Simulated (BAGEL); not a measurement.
**ROHF/def2-SVP (density fitting with qzvpp-jkfit) run of C2H4BClN (SMILES C=CB([NH])Cl)**

Aim: the energy change on altering one bond length of C2H4BClN at ROHF/def2-SVP (density fitting with qzvpp-jkfit), from 2 runs. 

The results are computed with BAGEL 1.2.2.

## 1. The system as given

C2H4BClN has 9 atoms, charge 0, and is taken as a doublet. As SMILES, `C=CB([NH])Cl`. Geometry: relaxed at GFN2-xTB. This is one conformer, not always the lowest.

Bond lengths: C1–C2 1.317 Å, C2–B3 1.621 Å, B3–N4 1.320 Å, B3–Cl5 1.735 Å, C1–H6 1.077 Å, C1–H7 1.081 Å, C2–H8 1.079 Å, N4–H9 0.997 Å. Angles: C1–C2–B3 123.0°, C2–B3–N4 118.8°, C2–B3–Cl5 115.0°, N4–B3–Cl5 126.2°, C1–C2–H8 121.7°, B3–C2–H8 115.3°, C2–C1–H6 122.8°, C2–C1–H7 121.0°, B3–N4–H9 137.6°, H6–C1–H7 116.2°.

## 2. A single-point energy at ROHF/def2-SVP (density fitting with qzvpp-jkfit)

calc.json reads:

```json
{ "bagel": [

{
  "title": "molecule",
  "basis": "svp",
  "df_basis": "qzvpp-jkfit",
  "angstrom": true,
  "geometry": [
    { "atom": "C", "xyz": [      -0.517480,       0.805460,       1.239300 ] },
    { "atom": "C", "xyz": [      -0.122860,      -0.234970,       0.535350 ] },
    { "atom": "B", "xyz": [       0.533250,      -0.104470,      -0.941700 ] },
    { "atom": "N", "xyz": [       0.391100,      -1.103700,      -1.791650 ] },
    { "atom": "Cl", "xyz": [       1.356440,       1.391690,      -1.248360 ] },
    { "atom": "H", "xyz": [      -0.420600,       1.818920,       0.887190 ] },
    { "atom": "H", "xyz": [      -0.954910,       0.681120,       2.220280 ] },
    { "atom": "H", "xyz": [      -0.239400,      -1.244170,       0.899940 ] },
    { "atom": "H", "xyz": [      -0.025540,      -2.009880,      -1.800340 ] }
  ]
},

{
  "title": "rohf",
  "nopen": 1
},

{
  "title": "print",
  "file": "orbitals.molden",
  "orbitals": true
}

]}
```

The run is started by

```
$ BAGEL_NUM_THREADS=1 BAGEL calc.json > calc.out
```

What it wrote:

```text
* using 1 threads per process

  ===============================================================
  ===============================================================

  *** Geometry ***

  { "atom" : "C", "xyz" : [     -0.977895,      1.522099,      2.341938 ] },
  { "atom" : "C", "xyz" : [     -0.232172,     -0.444029,      1.011665 ] },
  { "atom" : "B", "xyz" : [      1.007696,     -0.197420,     -1.779555 ] },
  { "atom" : "N", "xyz" : [      0.739072,     -2.085691,     -3.385728 ] },
  { "atom" : "Cl", "xyz" : [      2.563300,      2.629913,     -2.359059 ] },
  { "atom" : "H", "xyz" : [     -0.794819,      3.437261,      1.676546 ] },
  { "atom" : "H", "xyz" : [     -1.804518,      1.287130,      4.195721 ] },
  { "atom" : "H", "xyz" : [     -0.452400,     -2.351141,      1.700640 ] },
  { "atom" : "H", "xyz" : [     -0.048264,     -3.798123,     -3.402150 ] },

  Number of auxiliary basis functions:      502

  Since a DF basis is specified, we compute 2- and 3-index integrals:
    o Being stored without compression. Storage requirement is 0.035 GB

  Number of basis functions:       94
  Number of electrons      :       45

    * METHOD: MOLECULE                             0.27

  *** Open-shell HF ***

  === Nuclear Repulsion ===
   181.5627492173

      * DIIS with orbital gradients will be used.

  === ROHF iteration (svp) ===
      0       -616.13345593          0.03263583           0.16
      1       -616.28548388          0.02672012           0.15
      2       -616.35081671          0.01754543           0.16
      3       -616.41410861          0.00413025           0.16
      4       -616.42443508          0.00222042           0.16
      5       -616.42928393          0.00094755           0.16
      6       -616.43025535          0.00035255           0.16
      7       -616.43044087          0.00017825           0.15
      8       -616.43046457          0.00009299           0.15
      9       -616.43048480          0.00004158           0.16
     10       -616.43048596          0.00003103           0.16
     11       -616.43048907          0.00002741           0.16
     12       -616.43049108          0.00002448           0.16
     13       -616.43049392          0.00002070           0.16
     14       -616.43049714          0.00001389           0.16
     15       -616.43049824          0.00000757           0.16
     16       -616.43049849          0.00000414           0.16
     17       -616.43049866          0.00000194           0.16
     18       -616.43049883          0.00000103           0.16
     19       -616.43049894          0.00000065           0.16
     20       -616.43049896          0.00000035           0.16
     21       -616.43049898          0.00000017           0.16
     22       -616.43049899          0.00000011           0.15
     23       -616.43049900          0.00000008           0.15
     24       -616.43049899          0.00000006           0.16
     25       -616.43049899          0.00000004           0.16
     26       -616.43049899          0.00000002           0.17
     27       -616.43049899          0.00000001           0.17
     28       -616.43049899          0.00000001           0.16
    * SCF iteration converged.

    * S^2 (ROHF) is 0.7500

    * Permanent dipole moment:
           (    0.456967,     0.908577,    -0.044237) a.u.

    * METHOD: ROHF                                 4.83

    * METHOD: PRINT                                0.02

  ===============================================================
```

Run time: 5.4 s. Hardware: 1 thread of Arm Neoverse V1, shared host; peak memory 0.14 GiB.

## 3. The distorted shape

input.json reads:

```json
{ "bagel" : [

{
  "title" : "molecule",
  "basis" : "svp",
  "df_basis" : "qzvpp-jkfit",
  "angstrom" : "true",
  "geometry" : [
    { "atom" : "C", "xyz" : [   -0.499994,    0.956887,    1.184595 ] },
    { "atom" : "C", "xyz" : [   -0.105374,   -0.083543,    0.480645 ] },
    { "atom" : "B", "xyz" : [    0.550736,    0.046957,   -0.996405 ] },
    { "atom" : "N", "xyz" : [    0.408586,   -0.952273,   -1.846355 ] },
    { "atom" : "Cl", "xyz" : [    1.373926,    1.543117,   -1.303065 ] },
    { "atom" : "H", "xyz" : [   -0.403114,    1.970347,    0.832485 ] },
    { "atom" : "H", "xyz" : [   -0.937424,    0.832547,    2.165575 ] },
    { "atom" : "H", "xyz" : [   -0.239400,   -1.244170,    0.899940 ] },
    { "atom" : "H", "xyz" : [   -0.008054,   -1.858453,   -1.855045 ] }
  ]
},
{ "title" : "rohf", "nopen" : 1 },
{ "title" : "print", "file" : "orbitals.molden", "orbitals" : "true" }

]}
```

The run is started by

```
$ BAGEL_NUM_THREADS=1 BAGEL input.json > input.out
```

What it wrote:

```text
* using 1 threads per process

  ===============================================================
  ===============================================================

  *** Geometry ***

  { "atom" : "C", "xyz" : [     -0.944852,      1.808254,      2.238560 ] },
  { "atom" : "C", "xyz" : [     -0.199128,     -0.157873,      0.908287 ] },
  { "atom" : "B", "xyz" : [      1.040740,      0.088736,     -1.882933 ] },
  { "atom" : "N", "xyz" : [      0.772116,     -1.799535,     -3.489105 ] },
  { "atom" : "Cl", "xyz" : [      2.596344,      2.916069,     -2.462436 ] },
  { "atom" : "H", "xyz" : [     -0.761775,      3.723416,      1.573169 ] },
  { "atom" : "H", "xyz" : [     -1.771475,      1.573286,      4.092344 ] },
  { "atom" : "H", "xyz" : [     -0.452400,     -2.351141,      1.700640 ] },
  { "atom" : "H", "xyz" : [     -0.015220,     -3.511967,     -3.505527 ] },

  Number of auxiliary basis functions:      502

  Since a DF basis is specified, we compute 2- and 3-index integrals:
    o Being stored without compression. Storage requirement is 0.035 GB

  Number of basis functions:       94
  Number of electrons      :       45

    * METHOD: MOLECULE                             0.27

  *** Open-shell HF ***

  === Nuclear Repulsion ===
   180.8861936401

      * DIIS with orbital gradients will be used.

  === ROHF iteration (svp) ===
      0       -616.09431735          0.03380433           0.16
      1       -616.24475338          0.02961861           0.16
      2       -616.31332345          0.02046239           0.17
      3       -616.39796757          0.00464463           0.17
      4       -616.41044895          0.00254591           0.17
      5       -616.41682011          0.00110089           0.17
      6       -616.41806757          0.00040955           0.16
      7       -616.41830984          0.00020918           0.17
      8       -616.41833459          0.00011174           0.16
      9       -616.41836272          0.00005398           0.17
     10       -616.41836523          0.00004275           0.16
     11       -616.41837051          0.00003811           0.17
     12       -616.41837496          0.00003360           0.17
     13       -616.41838139          0.00002653           0.17
     14       -616.41838673          0.00001646           0.17
     15       -616.41838833          0.00000898           0.17
     16       -616.41838877          0.00000483           0.17
     17       -616.41838896          0.00000231           0.17
     18       -616.41838915          0.00000135           0.17
     19       -616.41838927          0.00000083           0.17
     20       -616.41838929          0.00000040           0.17
     21       -616.41838933          0.00000025           0.17
     22       -616.41838934          0.00000018           0.17
     23       -616.41838935          0.00000013           0.17
     24       -616.41838934          0.00000010           0.16
     25       -616.41838934          0.00000006           0.16
     26       -616.41838934          0.00000003           0.16
     27       -616.41838934          0.00000002           0.17
     28       -616.41838934          0.00000001           0.16
     29       -616.41838934          0.00000001           0.17
    * SCF iteration converged.

    * S^2 (ROHF) is 0.7500

    * Permanent dipole moment:
           (    0.448600,     0.851768,    -0.020187) a.u.

    * METHOD: ROHF                                 5.20

    * METHOD: PRINT                                0.02

  ===============================================================
```

It took 5.7 s on 1 thread of Arm Neoverse V1, shared host; peak memory 0.14 GiB.

## 4. Results

Level: ROHF/def2-SVP (density fitting with qzvpp-jkfit).

| quantity | value |
| --- | --- |
| first shape: total energy | -616.43050 Eh |
| first shape: dipole moment | 2.59 D |
| first shape: ⟨S²⟩ | 0.750 |
| distorted shape: total energy | -616.41839 Eh |
| distorted shape: dipole moment | 2.45 D |
| distorted shape: ⟨S²⟩ | 0.750 |
| energy change with the C2–H8 bond stretched from 1.079 to 1.241 Å | 0.330 eV |

What this shows: With the C2–H8 bond stretched from 1.079 to 1.241 Å the energy rises by 0.33 eV (31.8 kJ/mol). The first shape isn't relaxed at this level, so the change isn't measured from a minimum.
